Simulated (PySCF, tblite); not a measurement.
# C₄H₆GeN₂: geometry, infrared bands and NMR shifts

Aim: predict the infrared bands and NMR shifts of C₄H₆GeN₂ (`C[N]1C=[C](C#N)[GeH2]1`).

The runs use tblite 0.8.0 and PySCF 2.14.0, with density-fitted response routines of our own; the level of theory stands in each step. All values are computed, except where a source is named. Atoms are numbered from 0 throughout.

**1. The starting structure**

13 atoms, charge 0, multiplicity 1; geometry from: force field or distance geometry start.

Bonds of the start (Å): C0–N1 1.44, N1–C2 1.47, C2–C3 1.37, C3–C4 1.43, C4–N5 1.16, C3–Ge6 1.83, Ge6–N1 1.80, C0–H7 1.12, C0–H8 1.11, C0–H9 1.11, C2–H10 1.09, Ge6–H11 1.55, Ge6–H12 1.54.

**2. Optimising the geometry with GFN2-xTB**

The job: settings as JSON, then the geometry in Å.

```
{"job": {"kind": "relax", "xc": "GFN2-xTB", "basis": "xTB"}, "charge": 0, "multiplicity": 1}
C     -2.054400    -0.587500     0.270200
N     -0.688000    -0.184800     0.044400
C     -0.026600     0.862800    -0.750200
C      1.261300     0.717900    -0.296300
C      2.481400     1.427900    -0.509500
N      3.461700     2.008700    -0.704300
Ge     0.896800    -0.864400     0.543900
H     -2.603700     0.245900     0.775200
H     -2.537300    -0.810500    -0.703300
H     -2.103200    -1.490700     0.917000
H     -0.462100     1.613300    -1.411200
H      1.095900    -0.824600     2.084900
H      1.273900    -2.113600    -0.278600
```

The run is started by

```console
$ OMP_NUM_THREADS=1 python probes_run.py task.json out
```

The driver reads the jobs from task.json and runs them one after another.

The log of the run:

```text
step      E/eV     max force
  0    -524.27190    4.271
  1    -524.62867    1.386
  2    -524.71483    2.571
  3    -524.79236    2.170
  4    -524.89550    0.962
  5    -524.96560    0.558
  6    -525.00462    0.460
  7    -525.02861    0.375
  8    -525.06559    0.601
  9    -525.10059    0.695
 10    -525.12768    0.375
 11    -525.14289    0.348
 12    -525.15468    0.415
 13    -525.16746    0.492
 14    -525.17858    0.385
 15    -525.18707    0.238
 16    -525.19421    0.215
 17    -525.20196    0.248
 18    -525.21147    0.275
 19    -525.22225    0.319
 20    -525.23329    0.304
 21    -525.24318    0.242
 22    -525.25021    0.214
 23    -525.25425    0.133
 24    -525.25666    0.119
 25    -525.25832    0.192
 26    -525.25967    0.163
 27    -525.26077    0.083
 28    -525.26159    0.057
 29    -525.26189    0.055
 30    -525.26218    0.040
 31    -525.26233    0.044
 32    -525.26244    0.037
 33    -525.26254    0.029
 34    -525.26265    0.026
 35    -525.26272    0.022
 36    -525.26278    0.023
 37    -525.26284    0.025
 38    -525.26293    0.036
 39    -525.26307    0.038
 40    -525.26322    0.036
 41    -525.26334    0.030
 42    -525.26343    0.023
 43    -525.26352    0.026
 44    -525.26360    0.036
 45    -525.26369    0.043
 46    -525.26377    0.035
 47    -525.26385    0.034
 48    -525.26395    0.033
 49    -525.26404    0.038
 50    -525.26411    0.042
 51    -525.26416    0.028
 52    -525.26419    0.015
 53    -525.26421    0.011
 54    -525.26422    0.013
 55    -525.26423    0.012
 56    -525.26424    0.008
```

Step by step: (not every step is listed)

| step | energy from step 0 (eV) | largest force (eV/Å) |
| --- | --- | --- |
| 0 | 0.0000 | 4.2710 |
| 1 | -0.3568 | 1.3865 |
| 2 | -0.4429 | 2.5706 |
| 3 | -0.5205 | 2.1699 |
| 4 | -0.6236 | 0.9615 |
| 5 | -0.6937 | 0.5582 |
| 6 | -0.7327 | 0.4598 |
| 7 | -0.7567 | 0.3750 |
| 8 | -0.7937 | 0.6013 |
| 12 | -0.8828 | 0.4154 |
| 16 | -0.9223 | 0.2147 |
| 20 | -0.9614 | 0.3042 |
| 24 | -0.9848 | 0.1185 |
| 28 | -0.9897 | 0.0566 |
| 32 | -0.9905 | 0.0367 |
| 36 | -0.9909 | 0.0230 |
| 40 | -0.9913 | 0.0355 |
| 44 | -0.9917 | 0.0362 |
| 48 | -0.9921 | 0.0327 |
| 51 | -0.9923 | 0.0284 |
| 52 | -0.9923 | 0.0147 |
| 53 | -0.9923 | 0.0112 |
| 54 | -0.9923 | 0.0134 |
| 55 | -0.9923 | 0.0121 |
| 56 | -0.9923 | 0.0081 |

Distances of close pairs at the start and the end, largest changes first:

| bond | before (Å) | after (Å) | change (Å) |
| --- | --- | --- | --- |
| C3–Ge6 | 1.828 | 1.968 | +0.140 |
| N1–Ge6 | 1.795 | 1.929 | +0.134 |
| N1–C2 | 1.472 | 1.351 | -0.121 |
| C3–C4 | 1.428 | 1.377 | -0.050 |
| C2–Ge6 | 2.347 | 2.389 | +0.041 |
| Ge6–H11 | 1.554 | 1.517 | -0.038 |
| Ge6–H12 | 1.542 | 1.517 | -0.026 |
| C0–H7 | 1.119 | 1.094 | -0.024 |

The next job starts from the end point, and lists it.

**3. Infrared spectrum with GFN2-xTB**

The job: settings as JSON, then the geometry in Å.

```
{"job": {"kind": "ir", "xc": "GFN2-xTB", "basis": "xTB"}, "charge": 0, "multiplicity": 1}
C     -2.025972    -0.486072     0.121120
N     -0.606547    -0.263036     0.112348
C     -0.013717     0.799457    -0.474165
C      1.345570     0.704861    -0.315487
C      2.369502     1.533218    -0.718772
N      3.232813     2.220316    -1.053034
Ge     1.095241    -0.982288     0.666626
H     -2.554309     0.355797     0.578626
H     -2.412597    -0.627659    -0.893159
H     -2.234002    -1.383848     0.700181
H     -0.572053     1.577272    -0.975753
H      1.107300    -1.087836     2.179586
H      1.264381    -2.359694     0.054154
```

The log of the run:

```text
mode    cm-1     km/mol
  1      37.6      1.06
  2     102.2      0.00
  3     117.7      6.86
  4     168.2      9.55
  5     223.6      4.97
  6     240.3      1.15
  7     393.8      1.86
  8     420.0     19.44
  9     428.3     17.64
 10     474.3     14.43
 11     504.5    107.62
 12     518.3      0.02
 13     536.0     57.47
 14     582.8      0.49
 15     786.6    292.32
 16     856.9     12.37
 17    1011.7     40.46
 18    1085.5      1.17
 19    1097.0      0.90
 20    1138.6      6.91
 21    1208.3     69.85
 22    1393.7    153.50
 23    1426.4     69.95
 24    1474.6      3.79
 25    1485.0     10.64
 26    1548.7    381.44
 27    1830.8    269.96
 28    1921.8    553.27
 29    2325.5    497.49
 30    2928.6     38.99
 31    2949.4     60.77
 32    3023.8     15.30
 33    3052.6     41.63
```

Which atoms move in the most intense modes:

| cm⁻¹ | km/mol | atoms |
| --- | --- | --- |
| 504 | 107.6 | H12 33 %, H11 33 %, C3 11 % |
| 787 | 292.3 | H11 48 %, H12 48 % |
| 1394 | 153.5 | N1 28 %, C0 20 %, C2 14 %, H7 11 % |
| 1426 | 70.0 | N1 26 %, H9 21 %, H7 17 %, H8 17 % |
| 1549 | 381.4 | C3 54 %, C2 37 % |
| 1831 | 270.0 | H12 50 %, H11 48 % |
| 1922 | 553.3 | H11 50 %, H12 48 % |
| 2326 | 497.5 | C4 61 %, N5 37 % |

**4. Nuclear shieldings: PBE0/pcSseg-1**

Same as in step 3 but for these lines:

```diff
@@ -1,2 +1,2 @@
-{"job": {"kind": "ir", "xc": "GFN2-xTB", "basis": "xTB"}, "charge": 0, "multiplicity": 1}
+{"job": {"kind": "nmr", "xc": "PBE0", "basis": "pcSseg-1"}, "charge": 0, "multiplicity": 1}
 C     -2.025972    -0.486072     0.121120
```

Method: GIAO PBE0/pcSseg-1 NMR shielding, non-relativistic, gas phase.

The log of the run:

```text
coarse grid: 53208 points
cycle   1  E = -2341.5405309777  dE =  4.464e-01  |g| = 9.837e-01  |ddm| = 3.736e+00
cycle   2  E = -2341.3687069913  dE =  1.718e-01  |g| = 1.282e+00  |ddm| = 2.040e+00
cycle   3  E = -2341.6161405895  dE = -2.474e-01  |g| = 4.064e-01  |ddm| = 1.599e+00
cycle   4  E = -2341.6508518388  dE = -3.471e-02  |g| = 9.246e-02  |ddm| = 3.773e-01
cycle   5  E = -2341.6522992761  dE = -1.447e-03  |g| = 2.348e-02  |ddm| = 9.161e-02
cycle   6  E = -2341.6524103832  dE = -1.111e-04  |g| = 1.078e-02  |ddm| = 2.913e-02
cycle   7  E = -2341.6524365219  dE = -2.614e-05  |g| = 3.986e-03  |ddm| = 1.258e-02
cycle   8  E = -2341.6524397170  dE = -3.195e-06  |g| = 6.733e-04  |ddm| = 3.070e-03
final grid: 112088 points
cycle   9  E = -2341.6524403198  dE =  1.677e-07  |g| = 1.156e-03  |ddm| = 1.936e-03
cycle  10  E = -2341.6524393258  dE =  9.939e-07  |g| = 2.430e-03  |ddm| = 2.913e-03
cycle  11  E = -2341.6524405901  dE = -1.264e-06  |g| = 3.218e-04  |ddm| = 2.098e-03
cycle  12  E = -2341.6524406124  dE = -2.231e-08  |g| = 2.847e-05  |ddm| = 2.780e-04
cycle  13  E = -2341.6524406126  dE = -1.642e-10  |g| = 7.521e-06  |ddm| = 2.962e-05
converged SCF energy = -2341.6524406126

GIAO shielding tensors (ppm)
atom      isotropic    diamagn.    paramagn.     s11        s22        s33       span
  0 C      150.517     242.199     -91.682    128.845    132.890    189.816     60.972
  1 N      156.456     331.453    -174.997     57.010    194.890    217.467    160.457
  2 C        6.289     250.183    -243.894    -74.014     -7.228    100.108    174.122
  3 C      110.220     262.298    -152.078     41.769    138.419    150.472    108.704
  4 C       66.207     255.832    -189.626    -46.769    -46.586    291.974    338.743
  5 N      -48.564     342.123    -390.687   -220.712   -125.284    200.304    421.016
  6 Ge    1347.876    2755.709   -1407.832   1244.318   1303.221   1496.090    251.773
  7 H       28.475      28.288       0.187     23.758     26.580     35.088     11.329
  8 H       28.471      28.243       0.228     23.654     26.551     35.207     11.554
  9 H       29.086      28.596       0.490     24.482     27.557     35.219     10.737
 10 H       24.115      31.355      -7.240     23.137     23.730     25.478      2.341
 11 H       25.718      28.198      -2.479     20.185     21.056     35.914     15.729
 12 H       25.708      28.178      -2.470     20.172     21.068     35.883     15.711
```

Wall time 70 s (1 thread of Intel Xeon at 2.50GHz, shared host); peak memory 0.83 GiB.

Shifts follow as δ = σ(reference) − σ, with reference shieldings (ppm) from runs at the same level and on the same kind of geometry: ¹H TMS 31.72, ¹³C TMS 186.9, ¹⁵N NH3 267.7, ⁷³Ge GeMe4 1331. The references are single molecules in the gas phase, so shifts against H2O, NH3, PH3, H3PO4 or CFCl3 are not on the usual liquid scales and can be off by tens of ppm. Atoms listed in one row are averaged.

| atoms | environment | σ (ppm) | δ (ppm) |
| --- | --- | --- | --- |
| C2 | alkene carbon bearing nitrogen | 6.3 | 180.6 |
| C4 | nitrile carbon | 66.2 | 120.7 |
| C3 | β carbon of an enol-ether or enamine type C=C | 110.2 | 76.7 |
| C0 | methyl carbon bonded to N | 150.5 | 36.4 |
| H10 | hydrogen on an alkene carbon bearing nitrogen | 24.12 | 7.60 |
| H11, H12 | hydrogen on a germanium bonded to C, N, in a 4-membered ring | 25.71 | 6.00 |
| H7, H8, H9 | hydrogen on a methyl carbon bonded to N | 28.68 | 3.04 |
| N5 | nitrile nitrogen | -48.6 | 316.3 |
| N1 | enamine nitrogen | 156.5 | 111.3 |
| Ge6 | germanium bonded to C, N, 2 H, in a 4-membered ring | 1348 | -17 |

Charges from the same density, by scheme (e):

| atoms | Mulliken | IAO | Hirshfeld | ESP fit |
| --- | --- | --- | --- | --- |
| C0 | -0.04 | -0.31 | -0.07 | -0.42 |
| N1 | -0.81 | -0.38 | -0.14 | -0.22 |
| C2 | 0.35 | 0.03 | 0.04 | 0.16 |
| C3 | -0.56 | -0.40 | -0.15 | -0.79 |
| C4 | 0.09 | 0.13 | 0.03 | 0.63 |
| N5 | -0.28 | -0.30 | -0.27 | -0.57 |
| Ge6 | 0.78 | 0.77 | 0.43 | 0.81 |

Mayer bond orders: C0–N1 0.95, N1–C2 1.17, C2–C3 1.44, C3–C4 1.12, C4–N5 2.99, C3–Ge6 0.87, Ge6–N1 0.66.

Ring of atoms N1, C2, C3, Ge6: NICS(0) -3.2, NICS(1) -0.8, NICS(1)zz 5.6 ppm (means of both faces).

**5. Summary of results**

```
                                                              quantity                         value
                             strongest single infrared mode (GFN2-xTB)         1922 cm⁻¹, 553 km/mol
                                          zero-point energy (GFN2-xTB)                 53.3 kcal/mol
                                ¹³C shifts against TMS (PBE0/pcSseg-1)  180.6, 120.7, 76.7, 36.4 ppm
¹H shifts against TMS (PBE0/pcSseg-1, means over atoms taken as alike)          7.60, 6.00, 3.04 ppm
                                ¹⁵N shifts against NH3 (PBE0/pcSseg-1)              316.3, 111.3 ppm
                             ⁷³Ge shifts against GeMe4 (PBE0/pcSseg-1)                       -17 ppm
```

In words: Relaxing lowered the energy by 0.992 eV in 56 steps; the close pair that moved most is C3–Ge6, from 1.828 to 1.968 Å. No mode is imaginary among the 33: a minimum at this level. The strongest single mode, at 1922 cm⁻¹, moves mainly H11 and H12. GFN2-xTB is a fitted tight-binding method: band positions and strengths are rough. Its intensities can rank the bands wrongly. C2 (alkene carbon bearing nitrogen) lies farthest downfield among carbon, at 180.6 ppm; an sp2 carbon further deshielded by the attached heteroatom. The most deshielded hydrogen is H10 (hydrogen on an alkene carbon bearing nitrogen), at 7.60 ppm: attached to an sp2 carbon and in the plane of the double bond. At PBE0/pcSseg-1: The widest tensor belongs to N5: span 421 ppm, with a paramagnetic part of -391 ppm. Spin-orbit coupling is left out, which matters for shieldings and couplings at and beside the heavy atoms.
